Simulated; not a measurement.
# Ga2AsN: the cell at several levels of theory

How does the equilibrium cell of Ga2AsN as one 8-atom ordering (Pmn2_1) on the zincblende lattice depend on the functional? It is relaxed with PBE and r2SCAN. This is a trial cell built on a prototype, not taken from a measured structure, and it needn't be the compound's ground state.

Program: an electronic-structure code. PAW datasets, plane waves, zero pressure. The calculation is spin-unpolarised, and the structure need not be a phase that has been made.

### Step 1. Starting point

This is the cell as the run starts from it, not yet at rest; its lengths are not the crystal's.

The symmetry is Pmn2_1 (No. 31, orthorhombic); conventional cell a = 3.426 Å, b = 6.852 Å, c = 4.845 Å, 14.22 Å³ an atom. N has 4 Ga at 2.10 Å; Ga has 3 N at 2.10 Å and 1 As at 2.10 Å; As has 4 Ga at 2.10 Å; Ga has 1 N at 2.10 Å and 3 As at 2.10 Å.

Coordinates:

```cif
data_structure
_symmetry_space_group_name_H-M 'P 1'
_symmetry_Int_Tables_number 1
_cell_length_a 3.4260
_cell_length_b 6.8520
_cell_length_c 4.8451
_cell_angle_alpha 90.000
_cell_angle_beta 90.000
_cell_angle_gamma 90.000
_cell_volume 113.74
loop_
_atom_site_label
_atom_site_type_symbol
_atom_site_fract_x
_atom_site_fract_y
_atom_site_fract_z
_atom_site_occupancy
N1 N 0.00000 0.37500 0.00000 1
Ga1 Ga 0.50000 0.37500 0.25000 1
N2 N 0.50000 0.62500 0.50000 1
Ga2 Ga 0.00000 0.62500 0.75000 1
As1 As 0.00000 0.87500 0.00000 1
Ga3 Ga 0.50000 0.87500 0.25000 1
As2 As 0.50000 0.12500 0.50000 1
Ga4 Ga 0.00000 0.12500 0.75000 1
```

### Step 2. Relaxing with PBE

The input, input.yaml:

```yaml
crystal:
  lattice:
    - [3.4260196536, 0.0, 0.0]
    - [0.0, 6.8520393071, 0.0]
    - [0.0, 0.0, 4.845123459]
  atoms:
    - { symbol: "N", position: [0.0, 0.375, 0.0] }
    - { symbol: Ga, position: [0.5, 0.375, 0.25] }
    - { symbol: "N", position: [0.5, 0.625, 0.5] }
    - { symbol: Ga, position: [0.0, 0.625, 0.75] }
    - { symbol: As, position: [0.0, 0.875, 0.0] }
    - { symbol: Ga, position: [0.5, 0.875, 0.25] }
    - { symbol: As, position: [0.5, 0.125, 0.5] }
    - { symbol: Ga, position: [0.0, 0.125, 0.75] }
kpoints:
  mp_grid: { grid: [6, 4, 6] }
hamiltonian:
  xc: pbe
scf:
  occupations: { method: fermi_dirac, width: 0.02 }
relax:
  f_tol: 0.005
  cell: {}
output:
  write_density: true
  write_potential: true
  elf: true
  volumetric_format: npy
```

The run is started by

```bash
dft run input.yaml --threads 2 --pin off --max-ram 29491MiB --backend cpu --events-out ev --progress --plain --runs-dir out
```

Log (excerpt; [...] marks lines left out):

```text
[...]
Pseudopotentials: kind: paw
Pseudopotential: N, paw, valence charge 5, recommended cutoff 420 eV (normal), N.paw
Pseudopotential: Ga, paw, valence charge 13, recommended cutoff 420 eV (normal), Ga.paw
Pseudopotential: As, paw, valence charge 15, recommended cutoff 420 eV (normal), As.paw
Functional definition: PBE
[...]
Crystal: 8 atoms, lattice volume = 113.740 Å³
Basis set: ecut = 420 eV, 2201 PW (Γ), exchange–correlation on 48×96×72 points (8 copies of the dense FFT grid, shifted against one another)
Bands: 56, of which v1, the nominal top of the filled ones, is band 46 counted from 1 (45 counted from 0)
Symmetry: 4 space group operations
Space group: Pmn21 (ITA 31), of the structure as read, at distance tolerance 4.8e-5 Å
k-points: 48 of 144 (time reversal used)
[...]
SCF iter   1: F=—  HF=-25607.681808 eV  |F-HF|=—  |Δ(HF+E_count)|=         —  Δρ=2.42e-3  dr2=5.01e-3  ethr=1.77e-3  ⟨swp⟩=6.2  Hψ=9861  notcnv=0  defer=2
[...]
relax step   1: F+E_penalty+E_count = -25607.68234144 eV  Δ(F+E_penalty+E_count) = +0.000e0 eV  max|allowed force component| = 5.234e0 eV/Å  Δτ_max = 0.0000 Å  P = +37.793 GPa  Ω = 113.740 Å³  (8 SCF iters, dr2 threshold 1.00e-7 eV, accepted)
[...]
  atom   3  N     -0.00000000     0.00375564     0.00029348
  atom   4  Ga    -0.00000000     0.00059010    -0.00209727
  atom   5  As     0.00000000     0.00007896     0.00142419
  atom   6  Ga    -0.00000000    -0.00287533     0.00038005
  atom   7  As     0.00000000    -0.00007896     0.00142419
  atom   8  Ga    -0.00000000     0.00287533     0.00038005
[...]
--- Stress (GPa, compression-positive) ---
       -0.004256       0.000000       0.000000
        0.000000       0.009862       0.000000
        0.000000       0.000000       0.008351
  P = ⅓ Tr σ = 0.0047 GPa (0.047 kbar)
--- Band table (eV; the first three rows and the last of 48) ---
[...]
--- Relaxed structure (9 steps of the walk, 9 accepted, 2 SCFs on fresh bases) ---
  F+E_penalty+E_count = -25613.78857938 eV   max|allowed force component| = 3.756e-3 eV/Å   (the final SCF, on the basis selected at the relaxed cell)
  cell:  # Å, volume = 134.9990 Å³
    - [3.6280574541640083, 0.0, 0.0]
    - [0.0, 7.407100156961209, 0.0]
    - [0.0, 0.0, 5.023519299873981]
  atoms:
    - { symbol: N, position: [9.881507033419513e-36, 0.4034874668757835, -0.005411690806490503] }
    - { symbol: Ga, position: [0.5, 0.407776214162876, 0.2080673679809037] }
    - { symbol: N, position: [0.5, 0.5965125331242165, 0.4945883091935095] }
    - { symbol: Ga, position: [-1.8225890750529324e-35, 0.5922237858371239, 0.7080673679809036] }
    - { symbol: As, position: [1.3394931756413116e-35, 0.8631374577400516, -0.005584437590154116] }
    - { symbol: Ga, position: [0.5, 0.8301714140865504, 0.3029287604157409] }
    - { symbol: As, position: [0.5, 0.13686254225994843, 0.4944155624098458] }
    - { symbol: Ga, position: [-3.2279589642503737e-35, 0.1698285859134496, 0.8029287604157409] }
```

Wall time 2.3 min (2 threads of AMD EPYC 7R13 (Zen 3), shared host); peak memory 0.74 GiB.

Ionic steps:

```csv
step,energy change (meV/atom),largest force (eV/Å),pressure (GPa),volume (Å³/atom)
1,0.0,5.2341,37.79,14.218
2,-632.0,1.8779,9.02,15.905
3,-746.5,0.4668,1.75,16.485
4,-755.2,0.1968,0.65,16.682
5,-755.9,0.0680,0.12,16.756
6,-756.1,0.0169,0.05,16.776
7,-756.1,0.0031,-0.01,16.784
8,-763.1,0.0061,0.52,16.784
9,-763.2,0.0232,0.02,16.871
10,-763.2,0.0038,0.00,16.875
11,-763.3,0.0038,0.00,16.875
```

Steps 8, 11 solve the same cell on a plane-wave basis chosen anew, so the energy can jump there without a move.

The table lists every geometry solved, with passes on a fresh basis, whose energies don't compare exactly with the rows above.

|  | before | after | change |
| --- | --- | --- | --- |
| a (Å) | 3.426 | 3.628 | +5.90 % |
| b (Å) | 6.852 | 7.407 | +8.10 % |
| c (Å) | 4.845 | 5.024 | +3.68 % |
| volume (Å³/atom) | 14.218 | 16.875 | +18.69 % |
| shortest distance (Å) | 2.098 | 1.981 | -5.60 % |
| space group | Pmn2_1 | Pmn2_1 | same |

Density in a lattice plane of the grid's cell (edges 7.41 and 5.02 Å, at 0.000 of the third edge), which holds N and Ga and As.

Ten even steps from ' ' (0.03 e/Å³) to '@' (42.25 e/Å³):
```
                                        ::--..  
      ::++::                                    
      --@@==                ::..                
        ..                ::@@++                
                          ..--::                
                                                
                                                
                                                
                                                
                                                
                                                
                                                
                                        ::::..  
                                      ..++##::  
```
Columns run along the first of these edges and rows up along the second, over one cell in 24 and 14 even steps from the bottom left corner. Atoms in the plane (fractional): N at (0.40, 0.99), Ga at (0.59, 0.71), As at (0.86, 0.99), Ga at (0.17, 0.80).

ELF in the same plane.

Values, 8 rows by 12 columns:
```
0.74 0.23 0.04 0.20 0.76 0.81 0.60 0.22 0.34 0.76 0.54 0.60
0.35 0.21 0.05 0.17 0.27 0.41 0.20 0.06 0.14 0.55 0.68 0.53
0.11 0.24 0.25 0.24 0.12 0.14 0.23 0.05 0.20 0.27 0.19 0.07
0.05 0.15 0.23 0.16 0.05 0.05 0.16 0.17 0.16 0.08 0.04 0.03
0.03 0.05 0.07 0.04 0.03 0.03 0.03 0.05 0.04 0.08 0.17 0.10
0.13 0.03 0.02 0.03 0.17 0.32 0.13 0.02 0.06 0.38 0.58 0.45
0.53 0.24 0.08 0.23 0.71 0.81 0.65 0.07 0.17 0.55 0.54 0.56
0.73 0.43 0.21 0.44 0.76 0.09 0.79 0.19 0.36 0.60 0.20 0.26
```
Columns run along the first of these edges and rows up along the second, over one cell in 12 and 8 even steps from the bottom left corner. Atoms in the plane (fractional): N at (0.40, 0.99), Ga at (0.59, 0.71), As at (0.86, 0.99), Ga at (0.17, 0.80).

Both are smooth fields of the valence electrons: close to the nuclei they are not physical.

The highest ELF values outside the cores: 0.86 on the N–Ga line, 0.7 Å from N; 0.85 in the shell around N, 0.6 Å from N; 0.79 on the As–Ga line, 1.2 Å from As.

[end of part 1 of 2]
